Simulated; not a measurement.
# SiSnTe3: what a guessed cell relaxes into, part 2 of 2

Aim: relax a trial structure of SiSnTe3 and see where it ends.

DFT PBE, scalar-relativistic, plane waves, PAW. Earlier steps stand in the parts before.

**4. Full relaxation**

The end of the coarse run is made exact in the group found at a tolerance of 0.06 Å and reduced to its primitive cell.

File input.yaml:

```yaml
crystal:
  lattice:
    - [5.1487223424, 0.0, 0.0]
    - [0.0, 5.1487223424, 0.0]
    - [0.0, 0.0, 6.3703376166]
  atoms:
    - { symbol: Si, position: [0.0, 0.0, 0.0106344638] }
    - { symbol: Sn, position: [0.5, 0.5, 0.5741168199] }
    - { symbol: Te, position: [0.5, 0.0, 0.852558669] }
    - { symbol: Te, position: [0.0, 0.5, 0.852558669] }
    - { symbol: Te, position: [0.0, 0.0, 0.4001313582] }
basis:
  ecutwfc: 420
kpoints:
  mp_grid: { grid: [8, 8, 6] }
hamiltonian:
  xc: pbe
scf:
  occupations: { method: gaussian, width: 0.1 }
output:
  forces: true
  stress: true
  eigenvalues: true
relax:
  adjacent_minimum: "off"
  f_tol: 0.01
  max_steps: 80
  cell: { stress_tol: 0.05 }
```

Started as:

```
$ dft run input.yaml --threads 1 --pin off --max-ram 2560MiB --backend cpu --events-out ev --progress --plain --runs-dir out
```

The program printed:

```text
Warning: RAYON_NUM_THREADS=1 ignored (pool sized by the plan → 1); use --threads N
Engine: dft, x86_64-unknown-linux-gnu
Pseudopotentials: kind: paw
Pseudopotential: Si, paw, valence charge 4, recommended cutoff 420 eV (normal), Si.paw
Pseudopotential: Sn, paw, valence charge 14, recommended cutoff 420 eV (normal), Sn.paw
Pseudopotential: Te, paw, valence charge 16, recommended cutoff 420 eV (normal), Te.paw
Functional definition: PBE
  parameter kappa = 0.804
  parameter beta = 0.06672455060314922
  exchange = pbe_x(kappa = kappa, mu = beta*pi^2/3)
  correlation = pbe_c(beta = beta)
Crystal: 5 atoms, lattice volume = 168.873 Å³
Basis set: ecut = 420 eV, 3317 PW (Γ), exchange–correlation on 72×72×90 points (8 copies of the dense FFT grid, shifted against one another)
Bands: 40, of which v1, the nominal top of the filled ones, is band 33 counted from 1 (32 counted from 0)
Symmetry: 8 space group operations
Space group: P4mm (ITA 99), of the structure as read, at distance tolerance 5.5e-5 Å
k-points: 60 of 384 (time reversal used)
Non-local potential: Si, projectors of the file, l = 0: 2, l = 1: 2, l = 2: 2
Non-local potential: Sn, projectors of the file, l = 0: 2, l = 1: 2, l = 2: 2, l = 3: 2
Non-local potential: Te, projectors of the file, l = 0: 2, l = 1: 2, l = 2: 2, l = 3: 2
PAW form: soft (Blöchl's): semilocal exchange-correlation on the pseudo side does not see the compensation charge
PAW one-centre angular grid: Si, 110 points (default); XC on 64 Gauss nodes
PAW one-centre angular grid: Sn, 590 points (default); XC on 64 Gauss nodes
PAW one-centre angular grid: Te, 590 points (default); XC on 64 Gauss nodes
Initial density: superposition of atomic densities (neutral atoms: chi_scale 0, normalization atom), corrected by the library's trained network
Initial wavefunctions: pseudopotential atomic-orbital guess
Functional: x = pbe(κ = 0.804, μ = 0.2195149727645171), c = pbe(β = 0.06672455060314922)
SCF iter   1: F=—  HF=-27599.576361 eV  |F-HF|=—  |Δ(HF+E_count)|=         —  Δρ=2.32e-3  dr2=2.24e-2  ethr=1.77e-3  ⟨swp⟩=7.4  Hψ=10305  notcnv=0
preconditioner: auto → LDOS  [metal: Δε(μ)=0.048 eV  Ē_g=7.790 eV  σ=0.100 eV  W_gap=0.26  n_scr=36 (ndim 8)  ℏωp=14.6 eV  f_vac=0.095  D(μ)=1.72/eV (n_scr^D=6)  β→1.0]
SCF iter   2: F=—  HF=-27599.576042 eV  |F-HF|=—  |Δ(HF+E_count)|=   3.19e-4  Δρ=1.64e-3  dr2=1.78e-2  ethr=3.39e-5  ⟨swp⟩=2.0  Hψ=5182  notcnv=0  defer=59
SCF iter   3: F=—  HF=-27599.571812 eV  |F-HF|=—  |Δ(HF+E_count)|=   4.23e-3  Δρ=4.99e-4  dr2=1.19e-3  ethr=2.69e-5  ⟨swp⟩=2.0  Hψ=4053  notcnv=0  defer=59
SCF iter   4: F=—  HF=-27599.571629 eV  |F-HF|=—  |Δ(HF+E_count)|=   1.83e-4  Δρ=1.24e-4  dr2=2.85e-5  ethr=1.80e-6  ⟨swp⟩=2.0  Hψ=3687  notcnv=0  defer=59
SCF iter   5: F=—  HF=-27599.571591 eV  |F-HF|=—  |Δ(HF+E_count)|=   3.81e-5  Δρ=3.96e-5  dr2=3.23e-6  ethr=4.32e-8  ⟨swp⟩=2.0  Hψ=3739  notcnv=0  defer=30
SCF iter   6: F=—  HF=-27599.571592 eV  |F-HF|=—  |Δ(HF+E_count)|=   1.04e-6  Δρ=1.09e-5  dr2=1.95e-7  ethr=4.89e-9  ⟨swp⟩=2.0  Hψ=3689  notcnv=0  defer=29
SCF iter   7: F=-27599.571592 eV  HF=-27599.571592 eV  |F-HF|=1.39e-8  |Δ(HF+E_count)|=   1.61e-7  Δρ=2.81e-6  dr2=9.86e-9  ethr=1.52e-10  ⟨swp⟩=10.6  Hψ=11093  notcnv=0
SCF 1 converged in 7 iterations: F = -27599.571592 eV  dr2 = 9.86e-9
relax step   1: F+E_penalty+E_count = -27599.57159192 eV  Δ(F+E_penalty+E_count) = +0.000e0 eV  max|allowed force component| = 2.333e-1 eV/Å  Δτ_max = 0.0000 Å  P = -0.066 GPa  Ω = 168.873 Å³  (7 SCF iters, dr2 threshold 1.00e-7 eV, accepted)
Crystal: 5 atoms, lattice volume = 167.967 Å³
Basis set: ecut = 420 eV, 3285 PW (Γ), exchange–correlation on 72×72×90 points (8 copies of the dense FFT grid, shifted against one another)
Initial density: handed on by an earlier stage of this run
Initial wavefunctions: those handed on with the density
iter 1 solved again at ethr=1.11e-5 eV; its pass at ethr=3.10e-3 eV (dr2=7.34e-3 eV) is discarded
SCF iter   1: F=—  HF=-27599.587637 eV  |F-HF|=—  |Δ(HF+E_count)|=         —  Δρ=1.41e-3  dr2=7.63e-3  ethr=1.11e-5  ⟨swp⟩=2.0  Hψ=12294  notcnv=0
preconditioner: auto → LDOS  [metal: Δε(μ)=0.053 eV  Ē_g=7.780 eV  σ=0.100 eV  W_gap=0.29  n_scr=36 (ndim 8)  ℏωp=14.6 eV  f_vac=0.086  D(μ)=1.75/eV (n_scr^D=6)  β→1.0]
SCF iter   2: F=—  HF=-27599.587276 eV  |F-HF|=—  |Δ(HF+E_count)|=   3.61e-4  Δρ=8.64e-4  dr2=4.79e-3  ethr=1.11e-5  ⟨swp⟩=2.0  Hψ=3480  notcnv=0
SCF iter   3: F=—  HF=-27599.585987 eV  |F-HF|=—  |Δ(HF+E_count)|=   1.29e-3  Δρ=1.89e-4  dr2=1.33e-4  ethr=7.26e-6  ⟨swp⟩=2.0  Hψ=3475  notcnv=0
SCF iter   4: F=—  HF=-27599.585931 eV  |F-HF|=—  |Δ(HF+E_count)|=   5.57e-5  Δρ=8.27e-5  dr2=2.14e-5  ethr=2.01e-7  ⟨swp⟩=2.0  Hψ=3781  notcnv=0
SCF iter   5: F=—  HF=-27599.585928 eV  |F-HF|=—  |Δ(HF+E_count)|=   3.46e-6  Δρ=2.01e-5  dr2=7.67e-7  ethr=3.25e-8  ⟨swp⟩=2.0  Hψ=3779  notcnv=0
SCF iter   6: F=-27599.585928 eV  HF=-27599.585928 eV  |F-HF|=2.52e-8  |Δ(HF+E_count)|=   1.66e-7  Δρ=6.10e-6  dr2=6.38e-8  ethr=7.58e-10  ⟨swp⟩=7.3  Hψ=10310  notcnv=0
SCF 2 converged in 6 iterations: F = -27599.585928 eV  dr2 = 6.38e-8
relax step   2: F+E_penalty+E_count = -27599.58592818 eV  Δ(F+E_penalty+E_count) = -1.434e-2 eV  max|allowed force component| = 8.214e-2 eV/Å  Δτ_max = 0.0619 Å  P = -0.115 GPa  Ω = 167.967 Å³  energy of the carried Pulay correction = +1.275e-4 eV  (6 SCF iters, dr2 threshold 5.00e-7 eV, accepted)
Crystal: 5 atoms, lattice volume = 167.312 Å³
Basis set: ecut = 420 eV, 3261 PW (Γ), exchange–correlation on 72×72×90 points (8 copies of the dense FFT grid, shifted against one another)
iter 1 solved again at ethr=5.88e-7 eV; its pass at ethr=3.10e-3 eV (dr2=3.88e-4 eV) is discarded
SCF iter   1: F=—  HF=-27599.587862 eV  |F-HF|=—  |Δ(HF+E_count)|=         —  Δρ=4.01e-4  dr2=4.08e-4  ethr=5.88e-7  ⟨swp⟩=2.7  Hψ=12649  notcnv=0
preconditioner: auto → LDOS  [insulator: Δε(μ)=0.111 eV  Ē_g=7.783 eV  σ=0.100 eV  W_gap=0.56  n_scr=36 (ndim 8)  ℏωp=14.6 eV  f_vac=0.087  D(μ)=1.65/eV (n_scr^D=6)  ε∞_Penn≈4.5  β→1.0]
SCF iter   2: F=—  HF=-27599.587797 eV  |F-HF|=—  |Δ(HF+E_count)|=   6.46e-5  Δρ=1.89e-4  dr2=1.87e-4  ethr=5.88e-7  ⟨swp⟩=3.0  Hψ=4779  notcnv=0
SCF iter   3: F=—  HF=-27599.587744 eV  |F-HF|=—  |Δ(HF+E_count)|=   5.36e-5  Δρ=5.80e-5  dr2=1.59e-5  ethr=2.84e-7  ⟨swp⟩=2.8  Hψ=3902  notcnv=0
SCF iter   4: F=—  HF=-27599.587741 eV  |F-HF|=—  |Δ(HF+E_count)|=   3.02e-6  Δρ=2.05e-5  dr2=1.24e-6  ethr=2.41e-8  ⟨swp⟩=2.0  Hψ=3779  notcnv=0
SCF iter   5: F=-27599.587741 eV  HF=-27599.587741 eV  |F-HF|=1.05e-8  |Δ(HF+E_count)|=   2.21e-7  Δρ=5.06e-6  dr2=4.26e-8  ethr=6.39e-10  ⟨swp⟩=7.3  Hψ=10102  notcnv=0
SCF 3 converged in 5 iterations: F = -27599.587741 eV  dr2 = 4.26e-8
relax step   3: F+E_penalty+E_count = -27599.58774060 eV  Δ(F+E_penalty+E_count) = -1.812e-3 eV  max|allowed force component| = 2.222e-2 eV/Å  Δτ_max = 0.0095 Å  P = +0.028 GPa  Ω = 167.312 Å³  energy of the carried Pulay correction = +2.201e-4 eV  (5 SCF iters, dr2 threshold 4.22e-7 eV, accepted)
Crystal: 5 atoms, lattice volume = 167.682 Å³
iter 1 solved again at ethr=1.90e-7 eV; its pass at ethr=3.10e-3 eV (dr2=1.26e-4 eV) is discarded
SCF iter   1: F=—  HF=-27599.587875 eV  |F-HF|=—  |Δ(HF+E_count)|=         —  Δρ=2.53e-4  dr2=1.24e-4  ethr=1.90e-7  ⟨swp⟩=3.0  Hψ=11533  notcnv=0
preconditioner: auto → LDOS  [insulator: Δε(μ)=0.107 eV  Ē_g=7.784 eV  σ=0.100 eV  W_gap=0.55  n_scr=36 (ndim 8)  ℏωp=14.6 eV  f_vac=0.088  D(μ)=1.69/eV (n_scr^D=6)  ε∞_Penn≈4.5  β→1.0]
SCF iter   2: F=—  HF=-27599.587868 eV  |F-HF|=—  |Δ(HF+E_count)|=   7.04e-6  Δρ=7.30e-5  dr2=3.07e-5  ethr=1.87e-7  ⟨swp⟩=2.0  Hψ=3001  notcnv=0
SCF iter   3: F=—  HF=-27599.587837 eV  |F-HF|=—  |Δ(HF+E_count)|=   3.17e-5  Δρ=3.16e-5  dr2=3.20e-6  ethr=4.65e-8  ⟨swp⟩=2.0  Hψ=3779  notcnv=0
SCF iter   4: F=—  HF=-27599.587836 eV  |F-HF|=—  |Δ(HF+E_count)|=   8.97e-7  Δρ=7.55e-6  dr2=1.85e-7  ethr=4.85e-9  ⟨swp⟩=2.0  Hψ=3771  notcnv=0
SCF iter   5: F=-27599.587836 eV  HF=-27599.587836 eV  |F-HF|=4.85e-9  |Δ(HF+E_count)|=   4.11e-8  Δρ=2.07e-6  dr2=1.09e-8  ethr=4.68e-11  ⟨swp⟩=6.2  Hψ=9917  notcnv=0
SCF 4 converged in 5 iterations: F = -27599.587836 eV  dr2 = 1.09e-8
relax step   4: F+E_penalty+E_count = -27599.58783560 eV  Δ(F+E_penalty+E_count) = -9.500e-5 eV  max|allowed force component| = 7.882e-3 eV/Å  Δτ_max = 0.0090 Å  P = +0.009 GPa  Ω = 167.682 Å³  energy of the carried Pulay correction = +1.677e-4 eV  (5 SCF iters, dr2 threshold 3.09e-8 eV, accepted)
Initial wavefunctions: pseudopotential atomic-orbital guess (no wavefunctions were taken with the density)
iter 1 solved again at ethr=5.58e-7 eV; its pass at ethr=3.10e-3 eV (dr2=3.68e-4 eV) is discarded
SCF iter   1: F=—  HF=-27599.587052 eV  |F-HF|=—  |Δ(HF+E_count)|=         —  Δρ=1.07e-4  dr2=4.55e-7  ethr=5.58e-7  ⟨swp⟩=3.2  Hψ=16313  notcnv=0
eigensolver tolerance schedule: the retry pair's looser diagonalisation over-reported the residual by 808.34 of it (diagonalisation noise at 0.17 of the residual, at the tolerance the schedule requests for it); recorded, not acted on — ethr = c·dr2/N_el stays at c = 1.0e-1
preconditioner: auto → LDOS  [insulator: Δε(μ)=0.104 eV  Ē_g=7.784 eV  σ=0.100 eV  W_gap=0.54  n_scr=36 (ndim 8)  ℏωp=14.6 eV  f_vac=0.088  D(μ)=1.68/eV (n_scr^D=6)  ε∞_Penn≈4.5  β→1.0]
SCF iter   2: F=—  HF=-27599.587673 eV  |F-HF|=—  |Δ(HF+E_count)|=   6.21e-4  Δρ=3.35e-6  dr2=4.49e-8  ethr=6.89e-10  ⟨swp⟩=3.0  Hψ=4589  notcnv=0
SCF iter   3: F=—  HF=-27599.587673 eV  |F-HF|=—  |Δ(HF+E_count)|=   2.09e-8  Δρ=2.26e-6  dr2=1.89e-8  ethr=6.80e-11  ⟨swp⟩=2.0  Hψ=4384  notcnv=0
SCF iter   4: F=—  HF=-27599.587673 eV  |F-HF|=—  |Δ(HF+E_count)|=   4.49e-9  Δρ=4.96e-7  dr2=5.32e-10  ethr=2.86e-11  ⟨swp⟩=2.0  Hψ=3479  notcnv=0
SCF iter   5: F=—  HF=-27599.587673 eV  |F-HF|=—  |Δ(HF+E_count)|=  1.46e-11  Δρ=2.14e-7  dr2=1.74e-10  ethr=1.00e-12  ⟨swp⟩=2.0  Hψ=4382  notcnv=0
SCF iter   6: F=-27599.587673 eV  HF=-27599.587673 eV  |F-HF|=3.64e-12  |Δ(HF+E_count)|=  3.64e-12  Δρ=6.61e-8  dr2=1.25e-11  ethr=1.00e-12  ⟨swp⟩=5.0  Hψ=9922  notcnv=0
SCF 5 converged in 6 iterations: F = -27599.587673 eV  dr2 = 1.25e-11
relax step   5: F+E_penalty+E_count = -27599.58767333 eV  Δ(F+E_penalty+E_count) = +1.623e-4 eV  max|allowed force component| = 7.847e-3 eV/Å  Δτ_max = 0.0000 Å  P = +0.009 GPa  Ω = 167.682 Å³  stress off target by 1.28e-2 GPa  SCF on the basis re-selected at this cell (its energy is not comparable with the rows above)  (6 SCF iters)
basis re-selected at this cell: Δ(F+E_penalty+E_count) = +1.623e-4 eV, ΔP = -0.001 GPa vs the last step (what re-selecting the basis moved, of the pressure what is left beyond the Pulay correction that the steps carried, after the strain that the cell walked since its last selection, with what the two solves' SCF thresholds leave and, on support functions, any second-order correction that the steps lacked; it is no measure of the basis error at this ecutwfc). This SCF's stress stands 1.28e-2 GPa from its target on what of the cell is left free (relax.cell.stress_tol is 5.00e-2 GPa) and its largest allowed force component is 7.85e-3 eV/Å (relax.f_tol is 1.00e-2 eV/Å): within both
SCF converged after 6 iterations
Free energy (F): -27599.587673 eV
Harris-Foulkes:  -27599.587673 eV  (|F-HF|=3.64e-12)
Internal energy: -27599.579271 eV  (E = F + TS)
E sigma→0 (E₀):  -27599.583472 eV
Entropy (-TS):   -0.008402 eV (-1.680 meV/atom)
Fermi energy:    6.978759 eV
--- Per-component energies (eV) ---
  E_band       = -976.183321
  E_kinetic    = 764.143553
  E_local      = -5681.268362  (includes V_loc(G=0)·N_el)
  E_nonlocal   = -938.545786
  E_hartree    = 3412.241645
  E_xc         = -809.715406
  E_vxc        = -453.441401  (∫ρ·V_xc dr)
  E_paw        = -18632.080001  (= ΣΔE_a)
  E_vpaw       = -1491.554132  (= ΣTr[D̂ρ^β])
  E_aug_tail   = -0.000569  (compensation charges beyond the density's cutoff)
  E_ewald      = -5714.354344
  E_smearing   = -0.008402  (= −TS)
  E_closure    = -0.000000  (closes the sum)
  Σ components = -27599.587673   (vs F -27599.587673, Δ=0.00e0)
--- Forces (eV/Å), atoms counted from 1 ---
  atom   1  Si     0.00000000     0.00000000     0.00784751
  atom   2  Sn     0.00000000    -0.00000000    -0.00709726
  atom   3  Te    -0.00000000    -0.00000000    -0.00263888
  atom   4  Te     0.00000000     0.00000000    -0.00263888
  atom   5  Te    -0.00000000     0.00000000     0.00452761
  max |Σ_I F_I| component: 1.06e-7 eV/Å
--- Stress (GPa, compression-positive) ---
        0.012842       0.000000      -0.000000
        0.000000       0.012842      -0.000000
       -0.000000      -0.000000       0.000349
  P = ⅓ Tr σ = 0.0087 GPa (0.087 kbar)
--- Band table (eV; the first three rows and the last of 60) ---
  k-point 0: bands = ["-29.8018", "-29.7926", "-29.7879", "-29.7646", "-29.7477", "-29.7477", "-29.6751", "-29.6751", "-29.6742", "-29.6661", "-29.1306", "-29.0663", "-29.0663", "-28.9227", "-28.9227", "-14.4672", "-14.4610", "-14.4610", "-14.4596", "-14.4569", "-5.7789", "-3.3047", "-2.9676", "-0.4791", "2.0779", "2.0779", "2.4318", "4.5388", "5.7168", "5.7168", "5.9048", "5.9307", "6.1603", "6.1603", "8.5135", "9.1419", "9.1419", "11.2898", "11.2898", "11.4412"]
  k-point 1: bands = ["-29.8018", "-29.7926", "-29.7880", "-29.7646", "-29.7477", "-29.7477", "-29.6751", "-29.6751", "-29.6742", "-29.6661", "-29.1306", "-29.0663", "-29.0663", "-28.9227", "-28.9227", "-14.4672", "-14.4610", "-14.4610", "-14.4596", "-14.4569", "-5.7474", "-3.4318", "-2.9668", "-0.2802", "2.1042", "2.1042", "2.3065", "4.5555", "5.4779", "5.4779", "5.8704", "6.0973", "6.2948", "6.2948", "8.3150", "9.3644", "9.3644", "11.1319", "11.2340", "11.2340"]
  k-point 2: bands = ["-29.8018", "-29.7926", "-29.7880", "-29.7646", "-29.7477", "-29.7477", "-29.6751", "-29.6751", "-29.6742", "-29.6661", "-29.1306", "-29.0663", "-29.0663", "-28.9228", "-28.9227", "-14.4672", "-14.4610", "-14.4610", "-14.4596", "-14.4569", "-5.6780", "-3.6661", "-2.9652", "0.1473", "1.9769", "2.1600", "2.1600", "4.7984", "5.1539", "5.1539", "5.8044", "6.1232", "6.4248", "6.4248", "8.0775", "9.7942", "9.7942", "10.7489", "11.2048", "11.2048"]
  k-point 59: bands = ["-29.7973", "-29.7973", "-29.7763", "-29.7763", "-29.7500", "-29.7455", "-29.6773", "-29.6731", "-29.6697", "-29.6697", "-29.1305", "-29.0663", "-29.0663", "-28.9228", "-28.9226", "-14.4630", "-14.4628", "-14.4628", "-14.4608", "-14.4560", "-4.0982", "-4.0982", "-3.6162", "-1.5969", "-0.2356", "3.1407", "3.1407", "3.7366", "4.3010", "6.8293", "6.8293", "7.1289", "7.3210", "8.0463", "8.8582", "8.8582", "9.7243", "10.8333", "10.8333", "11.1991"]
--- Relaxed structure (4 steps of the walk, 4 accepted, 1 SCFs on fresh bases) ---
  F+E_penalty+E_count = -27599.58767333 eV   max|allowed force component| = 7.847e-3 eV/Å   (the final SCF, on the basis selected at the relaxed cell)
  cell:  # Å, volume = 167.6825 Å³
    - [5.0960078905545725, 1.3454908740281598e-34, -8.611141593780222e-33]
    - [1.3454908740281598e-34, 5.0960078905545725, 0.0]
    - [-1.065427023807168e-32, 0.0, 6.456950743642186]
  atoms:
    - { symbol: Si, position: [4.432608387724883e-34, -2.316400915260613e-84, 0.012960856296627335] }
    - { symbol: Sn, position: [0.5, 0.5, 0.5655915985303865] }
    - { symbol: Te, position: [0.5, -4.729918989995707e-68, 0.8568591160770402] }
    - { symbol: Te, position: [-1.9264078647074454e-34, 0.5, 0.8568591160770402] }
    - { symbol: Te, position: [-2.3939825891509926e-34, 4.118046071574423e-84, 0.39772929291890585] }
```

Run time: 5.9 min. Hardware: 1 thread of Intel Xeon at 2.50GHz (Skylake/Cascade Lake), shared host; peak memory 0.62 GiB.

Step by step:

| step | energy from step 1 (eV/cell) | largest force component (eV/Å) | pressure (GPa) | volume (Å³) |
| --- | --- | --- | --- | --- |
| 1 | 0.0000 | 0.2333 | -0.07 | 168.87 |
| 2 | -0.0143 | 0.0821 | -0.12 | 167.97 |
| 3 | -0.0161 | 0.0222 | 0.03 | 167.31 |
| 4 | -0.0162 | 0.0079 | 0.01 | 167.68 |
| 5 | -0.0161 | 0.0078 | 0.01 | 167.68 |

Step 1 is the start. Step 5 repeats the geometry before it on a plane-wave basis chosen anew for that cell, so its energy need not be comparable with the rows above.

|  | before | after | change |
| --- | --- | --- | --- |
| a (Å) | 5.149 | 5.096 | -1.0 % |
| b (Å) | 5.149 | 5.096 | -1.0 % |
| c (Å) | 6.370 | 6.457 | +1.4 % |
| volume (Å³/atom) | 33.77 | 33.54 | -0.7 % |
| shortest distance (Å) | 2.481 | 2.484 | +0.1 % |
| space group (0.01 Å) | P4mm | P4mm | same |

Forces and stress were held to the start's 8 operations: a distortion of lower symmetry was not tested.

**5. Changing settings: dr2_threshold 1.0e-06**

File input.yaml:

```yaml
crystal:
  lattice:
    - [5.0960078906, 0.0, 0.0]
    - [0.0, 5.0960078906, 0.0]
    - [0.0, 0.0, 6.4569507436]
  atoms:
    - { symbol: Si, position: [0.0, 0.0, 0.0129608563] }
    - { symbol: Sn, position: [0.5, 0.5, 0.5655915985] }
    - { symbol: Te, position: [0.5, 0.0, 0.8568591161] }
    - { symbol: Te, position: [0.0, 0.5, 0.8568591161] }
    - { symbol: Te, position: [0.0, 0.0, 0.3977292929] }
basis:
  ecutwfc: 420
kpoints:
  mp_grid: { grid: [8, 8, 6] }
hamiltonian:
  xc: pbe
scf:
  occupations: { method: gaussian, width: 0.1 }
  convergence: { dr2_threshold: 1.0e-06 }
output:
  forces: true
  eigenvalues: true
  stress: true
```

Started as:

```
$ dft run input.yaml --threads 1 --pin off --max-ram 2560MiB --backend cpu --events-out ev --progress --plain --runs-dir out
```

The program printed, shortened:

```text
Warning: scf.convergence.dr2_threshold = 1e-6 eV is looser than this run's default, which is 1e-7 eV or tighter. The error in the forces grows as the threshold's square root, so leave the key out unless less accurate forces are enough
Warning: output.stress: scf.convergence.dr2_threshold = 1e-6 eV is looser than the 5e-10 eV advised for a printed stress (1e-10 eV for each atom of the cell: 5). What an SCF threshold leaves in a stress goes as its square root, and in the free energy as the threshold itself, and one [...]
Warning: RAYON_NUM_THREADS=1 ignored (pool sized by the plan → 1); use --threads N
[...]
[... 5 set-up lines as earlier in the session ...]
[...]
Crystal: 5 atoms, lattice volume = 167.682 Å³
Basis set: ecut = 420 eV, 3285 PW (Γ), exchange–correlation on 72×72×90 points (8 copies of the dense FFT grid, shifted against one another)
Bands: 40, of which v1, the nominal top of the filled ones, is band 33 counted from 1 (32 counted from 0)
[... 2 set-up lines as earlier in the session ...]
k-points: 60 of 384 (time reversal used)
[...]
SCF iter   1: F=—  HF=-27599.591634 eV  |F-HF|=—  |Δ(HF+E_count)|=         —  Δρ=2.26e-3  dr2=1.98e-2  ethr=1.77e-3  ⟨swp⟩=7.4  Hψ=10277  notcnv=0  defer=1
[...]
SCF iter   6: F=-27599.587673 eV  HF=-27599.587673 eV  |F-HF|=1.46e-7  |Δ(HF+E_count)|=   1.00e-6  Δρ=1.28e-5  dr2=3.04e-7  ethr=1.52e-9  ⟨swp⟩=9.1  Hψ=10183  notcnv=0
[...]
SCF converged after 6 iterations
Free energy (F): -27599.587673 eV
[...]
E sigma→0 (E₀):  -27599.583471 eV
Entropy (-TS):   -0.008404 eV (-1.681 meV/atom)
Fermi energy:    6.978740 eV
[...]
--- Forces (eV/Å), atoms counted from 1 ---
  atom   1  Si     0.00000000     0.00000000     0.00774037
  atom   2  Sn    -0.00000000     0.00000000    -0.00704868
  atom   3  Te     0.00000000     0.00000000    -0.00265607
  atom   4  Te     0.00000000     0.00000000    -0.00265607
  atom   5  Te     0.00000000     0.00000000     0.00457730
[...]
--- Stress (GPa, compression-positive) ---
        0.012823       0.000000      -0.000000
        0.000000       0.012823       0.000000
       -0.000000       0.000000       0.000427
  P = ⅓ Tr σ = 0.0087 GPa (0.087 kbar)
--- Band table (eV; the first three rows and the last of 60) ---
[...]
```

Wall time 67 s (1 thread of Intel Xeon at 2.50GHz (Skylake/Cascade Lake), shared host); peak memory 0.59 GiB.

```tsv
run	ending	energy change	pressure (GPa)	gap (eV)	force (eV/Å)	cycles	time
step 4	converged	0	0.0	0.00	0.01	-	5.9 min
variant	converged	0.0 meV/atom	0.0	0.00	0.01	6	67 s
```

The changed convergence setting doesn't alter the result here (within 0.5 meV/atom).

**6. What came out**

The summary covers parts 1 to 2. Changes of volume or cell count from the first structure of part 1.

| quantity | value |
| --- | --- |
| symmetry at the end (tolerance 0.05 Å) | space group P4mm (No. 99) |
| conventional cell | a = 5.096 Å, b = 5.096 Å, c = 6.457 Å, α = 90.00°, β = 90.00°, γ = 90.00° |
| volume | 33.54 Å³/atom |
| energy over the elements, grey Sn | +0.06 eV/atom |
| gap on the mesh | none (metal) |

What this shows: The space group P4mm (No. 99) is kept, and the volume per atom grows by 21.9 % from the first guess. The formation energy is positive, so the separate elements lie lower. No finished test with a distortion of lower symmetry is shown, so the end may be a saddle point. The runs treat Te without spin-orbit coupling.
